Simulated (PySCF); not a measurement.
# C₆H₆CoN₆ (+2): ligand-field states

Aim: compute the ligand-field states of C₆H₆CoN₆ (+2).

Programs: PySCF 2.14.0, with routines of our own; each step states its level. All values are computed. Atoms count from 0.

### Step 1. The starting structure

19 atoms, charge 2, states of the metal's open shell are computed; geometry from: model geometry, bond lengths from ionic radii.

### Step 2. Ligand-field states: state-averaged CASSCF

What the job is given:

```
{"job": {"kind": "lf", "basis": {"metal": "x2c-TZVPall", "ligand": "x2c-SVPall"}, "nevpt": true}, "charge": 2, "metal": "Co", "open_shell": "d7"}
Co     0.000000     0.000000     0.000000
N      1.530886    -0.883857     1.249964
C      2.344059    -1.353343     1.913917
H      3.107734    -1.794251     2.537455
N      0.000000     1.767715     1.249964
C      0.000000     2.706686     1.913917
H      0.000000     3.588502     2.537455
N     -1.530886    -0.883857     1.249964
C     -2.344059    -1.353343     1.913917
H     -3.107734    -1.794251     2.537455
N      1.530886     0.883857    -1.249964
C      2.344059     1.353343    -1.913917
H      3.107734     1.794251    -2.537455
N     -1.530886     0.883857    -1.249964
C     -2.344059     1.353343    -1.913917
H     -3.107734     1.794251    -2.537455
N     -0.000000    -1.767715    -1.249964
C     -0.000000    -2.706686    -1.913917
H     -0.000000    -3.588502    -2.537455
```

Level: state-averaged CASSCF of the metal d shell, SC-NEVPT2 on the averaged canonical orbitals, state-interaction spin-orbit coupling.

Command:

```sh
> OMP_NUM_THREADS=1 python lf_run.py task.json out
```

The driver reads the jobs from task.json and runs them one after another.

Output:

```text
basis functions 246, electrons 109, active (7e, 5o)
stage 1: DIIS on the effective Fock matrix, level shift 0.30
cycle   1  E = -1947.1277291879  dE = -1.947e+03  max|g| = 9.260e-01
cycle   2  E = -1948.0405787415  dE = -9.128e-01  max|g| = 9.322e-01
cycle   3  E = -1948.3737815920  dE = -3.332e-01  max|g| = 6.080e-01
cycle   4  E = -1948.4736505430  dE = -9.987e-02  max|g| = 1.373e-01
cycle   5  E = -1948.5039026351  dE = -3.025e-02  max|g| = 3.858e-02
cycle   6  E = -1948.5066680362  dE = -2.765e-03  max|g| = 2.594e-02
cycle   7  E = -1948.5074297559  dE = -7.617e-04  max|g| = 1.410e-02
cycle   8  E = -1948.5079624295  dE = -5.327e-04  max|g| = 1.092e-02
cycle   9  E = -1948.5081024101  dE = -1.400e-04  max|g| = 5.995e-03
cycle  10  E = -1948.5081565714  dE = -5.416e-05  max|g| = 4.089e-03
cycle  11  E = -1948.5081683586  dE = -1.179e-05  max|g| = 3.561e-03
cycle  12  E = -1948.5081725434  dE = -4.185e-06  max|g| = 3.316e-03
cycle  13  E = -1948.5081765359  dE = -3.992e-06  max|g| = 3.019e-03
cycle  14  E = -1948.5081789978  dE = -2.462e-06  max|g| = 2.830e-03
cycle  15  E = -1948.5081798643  dE = -8.664e-07  max|g| = 2.748e-03
cycle  16  E = -1948.5081822891  dE = -2.425e-06  max|g| = 2.525e-03
cycle  17  E = -1948.5081817519  dE =  5.372e-07  max|g| = 2.562e-03
cycle  18  E = -1948.5081809719  dE =  7.801e-07  max|g| = 2.605e-03
cycle  19  E = -1948.5081829898  dE = -2.018e-06  max|g| = 2.238e-03
cycle  20  E = -1948.5081802570  dE =  2.733e-06  max|g| = 2.391e-03
cycle  21  E = -1948.5081765023  dE =  3.755e-06  max|g| = 2.634e-03
cycle  22  E = -1948.5081612678  dE =  1.523e-05  max|g| = 3.363e-03
cycle  23  E = -1948.5081298800  dE =  3.139e-05  max|g| = 4.635e-03
cycle  24  E = -1948.5080640471  dE =  6.583e-05  max|g| = 7.219e-03
cycle  25  E = -1948.5079235917  dE =  1.405e-04  max|g| = 1.116e-02
cycle  26  E = -1948.5075991249  dE =  3.245e-04  max|g| = 1.767e-02
stage 2: quasi-Newton rotations from the point of smallest gradient
cycle  28  E = -1948.5081953158  dE = -1.233e-05  max|g| = 4.821e-04
cycle  29  E = -1948.5081955499  dE = -2.341e-07  max|g| = 5.551e-04
cycle  30  E = -1948.5081956724  dE = -1.225e-07  max|g| = 3.337e-05
cycle  31  E = -1948.5081956731  dE = -7.310e-10  max|g| = 1.496e-05
cycle  32  E = -1948.5081956734  dE = -2.819e-10  max|g| = 5.453e-06
converged average energy = -1948.5081956734

 mult deg   label        CASSCF/cm-1   NEVPT2/cm-1
   4   3   4T1g                0.0           0.0
   4   3   4T2g             6345.4        8120.8
   2   2   2Eg             14793.3       11109.9
   4   1   4A2g            13826.1       17412.0
   2   3   2T1g            19879.0       18432.2
   2   3   2T2g            20216.9       18832.0
   4   3   4T1g            23355.1       21959.6
   2   3   2T1g            25800.1       22562.0
   2   1   2A1g            24369.9       24747.7
   2   3   2T2g            28589.7       27766.4
   2   3   2T1g            29147.6       28977.9
   2   2   2Eg             31218.0       30850.3
   2   3   2T2g            34384.9       33867.1
   2   3   2T1g            34926.6       35328.4
   2   2   2Eg             34863.0       35456.6
   2   3   2T2g            46823.1       42431.7
   2   3   2T1g            47759.8       44344.9
   2   1   2A2g            48566.6       44971.2
   2   2   2Eg             72213.0       65172.9
   2   3   2T2g            72430.7       65382.6

spin-orbit levels / cm-1
      0.00  x2  4T1g 1.00
    350.93  x4  4T1g 0.99
    923.60  x4  4T1g 0.99
   1008.55  x2  4T1g 1.00
   8641.32  x2  4T2g 1.00
   8679.07  x4  4T2g 0.99
   8785.88  x4  4T2g 0.98
   8975.54  x2  4T2g 1.00
  11755.18  x4  2Eg 0.99
  18026.13  x4  4A2g 0.94 2T2g 0.04
  18810.11  x4  2T1g 0.81 2T2g 0.16
  19341.01  x2  2T1g 0.99
  19540.45  x4  2T2g 0.79 2T1g 0.18
  19805.02  x2  2T2g 0.99
  22060.65  x4  4T1g 0.58 2T1g 0.41
  22346.72  x2  4T1g 0.99
  22351.90  x4  4T1g 1.00
  22686.78  x2  4T1g 0.70 2T1g 0.29
  23724.47  x4  2T1g 0.57 4T1g 0.41
```

It took 55 s on 1 thread of Arm Neoverse V1, shared host; peak memory 0.71 GiB.

From this job:

```tsv
quantity	value
spin-orbit constant ζ	518 cm⁻¹
```

Powder susceptibility:

```tsv
T (K)	χT (cm³ K/mol)	μ(eff)
2	1.852	3.85
5	1.882	3.88
10	1.933	3.93
20	2.034	4.03
30	2.135	4.13
50	2.338	4.32
75	2.587	4.55
100	2.815	4.75
150	3.162	5.03
200	3.365	5.19
250	3.472	5.27
300	3.521	5.31
```

### Step 3. Ligand-field states: state-averaged CASSCF (polar angle and twist at [50, 60]°)

What the job is given:

```
{"job": {"kind": "lf", "basis": {"metal": "x2c-TZVPall", "ligand": "x2c-SVPall"}, "nevpt": true, "reuse": true}, "charge": 2, "metal": "Co", "open_shell": "d7"}
Co     0.000000     0.000000     0.000000
N      1.436291    -0.829243     1.391635
C      2.199217    -1.269719     2.130841
H      2.915704    -1.683383     2.825052
N      0.000000     1.658486     1.391635
C      0.000000     2.539437     2.130841
H      0.000000     3.366765     2.825052
N     -1.436291    -0.829243     1.391635
C     -2.199217    -1.269719     2.130841
H     -2.915704    -1.683383     2.825052
N      1.436291     0.829243    -1.391635
C      2.199217     1.269719    -2.130841
H      2.915704     1.683383    -2.825052
N     -1.436291     0.829243    -1.391635
C     -2.199217     1.269719    -2.130841
H     -2.915704     1.683383    -2.825052
N     -0.000000    -1.658486    -1.391635
C     -0.000000    -2.539437    -2.130841
H     -0.000000    -3.366765    -2.825052
```

With the program's defaults for keys left out, this is: state-averaged CASSCF of the metal d shell, SC-NEVPT2 on the averaged canonical orbitals, state-interaction spin-orbit coupling.

Output:

```text
basis functions 246, electrons 109, active (7e, 5o)
start from the orbitals of the previous structure
stage 1: DIIS on the effective Fock matrix, level shift 0.30
cycle   1  E = -1943.1915731415  dE = -1.943e+03  max|g| = 1.940e+00
cycle   2  E = -1947.9881976808  dE = -4.797e+00  max|g| = 6.568e-01
cycle   3  E = -1948.4025790027  dE = -4.144e-01  max|g| = 2.354e-01
cycle   4  E = -1948.4198462810  dE = -1.727e-02  max|g| = 1.796e-01
cycle   5  E = -1948.4848013993  dE = -6.496e-02  max|g| = 8.648e-02
cycle   6  E = -1948.4975520391  dE = -1.275e-02  max|g| = 4.081e-02
cycle   7  E = -1948.5000263547  dE = -2.474e-03  max|g| = 1.466e-02
cycle   8  E = -1948.4993501543  dE =  6.762e-04  max|g| = 3.685e-02
cycle   9  E = -1948.4985616859  dE =  7.885e-04  max|g| = 3.045e-02
cycle  10  E = -1948.4976427629  dE =  9.189e-04  max|g| = 3.286e-02
cycle  11  E = -1948.4967749646  dE =  8.678e-04  max|g| = 3.510e-02
cycle  12  E = -1948.4956441296  dE =  1.131e-03  max|g| = 3.840e-02
cycle  13  E = -1948.4929401429  dE =  2.704e-03  max|g| = 5.367e-02
cycle  14  E = -1948.4862801355  dE =  6.660e-03  max|g| = 7.798e-02
cycle  15  E = -1948.4704481784  dE =  1.583e-02  max|g| = 1.204e-01
stage 2: quasi-Newton rotations from the point of smallest gradient
cycle  17  E = -1948.5011440009  dE = -1.118e-03  max|g| = 4.757e-03
cycle  18  E = -1948.5012165829  dE = -7.258e-05  max|g| = 3.521e-03
cycle  19  E = -1948.5012351700  dE = -1.859e-05  max|g| = 1.027e-03
cycle  20  E = -1948.5012383269  dE = -3.157e-06  max|g| = 5.966e-04
cycle  21  E = -1948.5012386445  dE = -3.176e-07  max|g| = 4.634e-04
cycle  22  E = -1948.5012387688  dE = -1.243e-07  max|g| = 5.925e-05
cycle  23  E = -1948.5012387787  dE = -9.960e-09  max|g| = 3.068e-05
cycle  24  E = -1948.5012387836  dE = -4.887e-09  max|g| = 1.142e-05
cycle  25  E = -1948.5012387841  dE = -4.900e-10  max|g| = 2.708e-06
converged average energy = -1948.5012387841

 mult deg   label        CASSCF/cm-1   NEVPT2/cm-1
   4   2   4Eg                 0.0           0.0
   4   1   4A2g              590.3         697.7
   4   1   4A1g             6349.0        8176.9
   4   2   4Eg              6549.2        8357.7
   2   2   2Eg             15048.0       11403.5
   4   1   4A2g            13734.4       17245.6
   2   2   2Eg             20009.8       18588.7
   2   1   2A1g            20169.1       18782.9
   2   1   2A2g            20215.0       18820.1
   2   2   2Eg             20479.9       19159.2
   4   1   4A2g            22868.0       21571.5
   4   2   4Eg             23882.7       22554.4
   2   2   2Eg             25825.4       22685.2
   2   1   2A2g            26041.5       22858.9
   2   1   2A1g            24511.7       24925.5
   2   2   2Eg             28445.0       27715.1
   2   1   2A1g            29085.6       28465.6
   2   1   2A2g            29086.6       29044.7
   2   2   2Eg             29501.4       29112.2
   2   2   2Eg             31372.9       31064.1
   2   2   2Eg             34290.9       33816.1
   2   1   2A1g            34773.7       34243.6
   2   1   2A2g            34388.0       34527.8
   2   2   2Eg             34880.1       35286.9
   2   2   2Eg             35444.9       36219.4
   2   2   2Eg             46825.4       42473.5
   2   1   2A1g            47342.1       43053.7
   2   2   2Eg             47692.8       44230.7
   2   1   2A2g            48335.8       45089.9
   2   1   2A2g            48762.9       45257.2
   2   1   2A1g            71715.7       64575.9
   2   2   2Eg             71930.9       64855.8
   2   2   2Eg             73460.4       66601.8

spin-orbit levels / cm-1
      0.00  x2  4Eg 0.91 4A2g 0.09
    255.43  x2  4Eg 0.95 4A2g 0.04
    489.56  x2  4Eg 0.86 4A2g 0.14
    876.82  x2  4Eg 0.99
   1247.24  x2  4A2g 0.85 4Eg 0.14
   1358.53  x2  4A2g 0.86 4Eg 0.14
   8656.86  x2  4A1g 0.84 4Eg 0.15
   8679.08  x2  4A1g 0.93 4Eg 0.06
   8744.23  x2  4Eg 0.96 4A1g 0.03
   8831.76  x2  4Eg 0.93 4A1g 0.06
   8908.09  x2  4Eg 0.97
   9061.78  x2  4Eg 0.89 4A1g 0.11
  11896.58  x2  2Eg 0.99
  11958.12  x2  2Eg 0.99
  17750.24  x2  4A2g 0.96
  17753.39  x2  4A2g 0.96
  18843.65  x2  2Eg 0.86 2Eg 0.12
  18944.67  x2  2A2g 0.35 2Eg 0.31 2A1g 0.25
  19399.32  x2  2Eg 0.64 2A1g 0.27 2A2g 0.06
  19563.36  x2  2A2g 0.57 2A1g 0.38 2Eg 0.04
  19695.16  x2  2Eg 0.84 2Eg 0.13
  19956.48  x2  2Eg 0.91 2A1g 0.07
  21775.62  x2  4A2g 0.80 2Eg 0.19
  21935.51  x2  4A2g 0.88 2Eg 0.07 4Eg 0.04
  22406.69  x2  4Eg 0.48 2A2g 0.31 2Eg 0.15
  22642.49  x2  4Eg 0.69 2Eg 0.23 4A2g 0.07
  22816.68  x2  4Eg 0.98
  22990.24  x2  4Eg 0.63 2Eg 0.22 2A2g 0.13
  23752.75  x2  2Eg 0.56 4Eg 0.30 4A2g 0.13
  23773.95  x2  2Eg 0.51 4Eg 0.40 4A2g 0.06
```

Wall time 39 s (1 thread of Arm Neoverse V1, shared host); peak memory 0.68 GiB.

From this job:

```tsv
quantity	value
spin-orbit constant ζ	518 cm⁻¹
```

Powder susceptibility:

```tsv
T (K)	χT (cm³ K/mol)	μ(eff)
2	2.210	4.20
20	2.367	4.35
100	2.999	4.90
300	3.445	5.25
```

### Step 4. Ligand-field states: state-averaged CASSCF (polar angle and twist at [59, 60]°)

What the job is given:

```
{"job": {"kind": "lf", "basis": {"metal": "x2c-TZVPall", "ligand": "x2c-SVPall"}, "nevpt": true, "reuse": true}, "charge": 2, "metal": "Co", "open_shell": "d7"}
Co     0.000000     0.000000     0.000000
N      1.607142    -0.927884     1.115057
C      2.460820    -1.420755     1.707351
H      3.262534    -1.883625     2.263592
N      0.000000     1.855767     1.115057
C      0.000000     2.841510     1.707351
H      0.000000     3.767250     2.263592
N     -1.607142    -0.927884     1.115057
C     -2.460820    -1.420755     1.707351
H     -3.262534    -1.883625     2.263592
N      1.607142     0.927884    -1.115057
C      2.460820     1.420755    -1.707351
H      3.262534     1.883625    -2.263592
N     -1.607142     0.927884    -1.115057
C     -2.460820     1.420755    -1.707351
H     -3.262534     1.883625    -2.263592
N     -0.000000    -1.855767    -1.115057
C     -0.000000    -2.841510    -1.707351
H     -0.000000    -3.767250    -2.263592
```

With the program's defaults for keys left out, this is: state-averaged CASSCF of the metal d shell, SC-NEVPT2 on the averaged canonical orbitals, state-interaction spin-orbit coupling.

Output:

```text
basis functions 246, electrons 109, active (7e, 5o)
start from the orbitals of the previous structure
stage 1: DIIS on the effective Fock matrix, level shift 0.30
cycle   1  E = -1936.5679821385  dE = -1.937e+03  max|g| = 2.951e+00
cycle   2  E = -1947.2848452168  dE = -1.072e+01  max|g| = 8.602e-01
cycle   3  E = -1948.2874289623  dE = -1.003e+00  max|g| = 3.042e-01
cycle   4  E = -1948.3493539491  dE = -6.192e-02  max|g| = 2.536e-01
cycle   5  E = -1948.4650101092  dE = -1.157e-01  max|g| = 9.119e-02
cycle   6  E = -1948.4908765072  dE = -2.587e-02  max|g| = 5.380e-02
cycle   7  E = -1948.5005475970  dE = -9.671e-03  max|g| = 2.080e-02
cycle   8  E = -1948.5010420212  dE = -4.944e-04  max|g| = 2.012e-02
cycle   9  E = -1948.5019306490  dE = -8.886e-04  max|g| = 2.138e-02
cycle  10  E = -1948.5001360663  dE =  1.795e-03  max|g| = 3.414e-02
cycle  11  E = -1948.4984671439  dE =  1.669e-03  max|g| = 4.568e-02
cycle  12  E = -1948.4973823407  dE =  1.085e-03  max|g| = 5.023e-02
cycle  13  E = -1948.4958957652  dE =  1.487e-03  max|g| = 5.574e-02
cycle  14  E = -1948.4922968879  dE =  3.599e-03  max|g| = 6.641e-02
cycle  15  E = -1948.4845449666  dE =  7.752e-03  max|g| = 8.120e-02
stage 2: quasi-Newton rotations from the point of smallest gradient
cycle  17  E = -1948.5028367960  dE = -1.795e-03  max|g| = 6.060e-03
cycle  18  E = -1948.5029472286  dE = -1.104e-04  max|g| = 6.493e-03
cycle  19  E = -1948.5029951153  dE = -4.789e-05  max|g| = 1.180e-03
cycle  20  E = -1948.5029993130  dE = -4.198e-06  max|g| = 9.507e-04
cycle  21  E = -1948.5030002664  dE = -9.534e-07  max|g| = 3.741e-04
cycle  22  E = -1948.5030005364  dE = -2.701e-07  max|g| = 9.965e-05
cycle  23  E = -1948.5030006027  dE = -6.621e-08  max|g| = 7.182e-05
cycle  24  E = -1948.5030006193  dE = -1.661e-08  max|g| = 2.046e-05
cycle  25  E = -1948.5030006204  dE = -1.088e-09  max|g| = 3.720e-06
converged average energy = -1948.5030006204

 mult deg   label        CASSCF/cm-1   NEVPT2/cm-1
   4   1   4A2g                0.0           0.0
   4   2   4Eg               606.5         704.7
   4   2   4Eg              6655.8        8507.1
   4   1   4A1g             6809.4        8637.6
   2   2   2Eg             15248.4       11635.9
   4   1   4A2g            13990.6       17556.1
   2   1   2A2g            20126.3       18729.4
   2   2   2Eg             20356.1       18968.3
   2   2   2Eg             20497.7       19175.1
   2   1   2A1g            20795.5       19526.8
   4   2   4Eg             23344.3       21994.0
   2   1   2A2g            26071.3       22951.8
   2   2   2Eg             26129.8       23006.1
   4   1   4A2g            24585.8       23394.5
   2   1   2A1g            24733.2       25172.1
   2   1   2A1g            28581.4       27637.6
   2   2   2Eg             28926.4       28526.6
   2   2   2Eg             29634.2       29280.5
   2   1   2A2g            29752.7       29498.2
   2   2   2Eg             31567.2       31275.1
   2   1   2A1g            34446.6       34032.3
   2   2   2Eg             34667.5       34393.8
   2   2   2Eg             34919.2       34981.6
   2   2   2Eg             35418.1       36084.2
   2   1   2A2g            35736.4       36459.4
   2   1   2A1g            46868.4       42516.2
   2   2   2Eg             47400.9       43130.4
   2   1   2A2g            47694.4       44178.3
   2   2   2Eg             48347.5       45076.9
   2   1   2A2g            48987.3       45489.0
   2   2   2Eg             71840.3       64741.6
   2   2   2Eg             73146.2       66251.8
   2   1   2A1g            73645.9       66784.7

spin-orbit levels / cm-1
      0.00  x2  4A2g 0.72 4Eg 0.28
    164.84  x2  4A2g 0.90 4Eg 0.10
    736.19  x2  4Eg 0.97
   1089.07  x2  4Eg 0.75 4A2g 0.24
   1169.59  x2  4Eg 0.89 4A2g 0.10
   1310.96  x2  4Eg 0.98
   8742.37  x2  4Eg 0.73 4A1g 0.27
   8774.14  x2  4Eg 0.84 4A1g 0.15
   8789.64  x2  4Eg 0.87 4A1g 0.12
   8836.77  x2  4Eg 0.96
   8966.52  x2  4A1g 0.84 4Eg 0.14
   9110.15  x2  4A1g 0.59 4Eg 0.41
  11933.27  x2  2Eg 0.99
  11992.77  x2  2Eg 0.99
  17863.45  x2  4A2g 0.96
  17863.90  x2  4A2g 0.96
  18845.21  x2  2A2g 0.66 2Eg 0.25 2A1g 0.06
  19030.28  x2  2Eg 0.60 2Eg 0.38
  19455.99  x2  2Eg 0.62 2A2g 0.32 2A1g 0.04
  19593.31  x2  2Eg 0.58 2Eg 0.39
  19713.34  x2  2Eg 0.81 2A1g 0.09 2Eg 0.07
  20031.53  x2  2A1g 0.79 2Eg 0.14 2Eg 0.05
  21933.23  x2  4Eg 0.71 2A2g 0.20 2Eg 0.08
  21980.11  x2  4Eg 0.80 2Eg 0.19
  22068.76  x2  4Eg 0.99
  22322.22  x2  4Eg 0.88 2A2g 0.05 2Eg 0.03
  22914.17  x2  2Eg 0.48 4A2g 0.37 4Eg 0.14
  23336.82  x2  2Eg 0.48 4A2g 0.45 4Eg 0.03
  23680.20  x2  2A2g 0.69 4Eg 0.28
  24103.12  x2  4A2g 0.51 2Eg 0.36 4Eg 0.09
```

Run time: 39 s. Hardware: 1 thread of Arm Neoverse V1, shared host; peak memory 0.68 GiB.

Key values:

```tsv
quantity	value
spin-orbit constant ζ	518 cm⁻¹
```

Powder susceptibility:

```tsv
T (K)	χT (cm³ K/mol)	μ(eff)
2	1.898	3.90
20	2.131	4.13
100	2.899	4.82
300	3.277	5.12
```

[end of part 1 of 3]
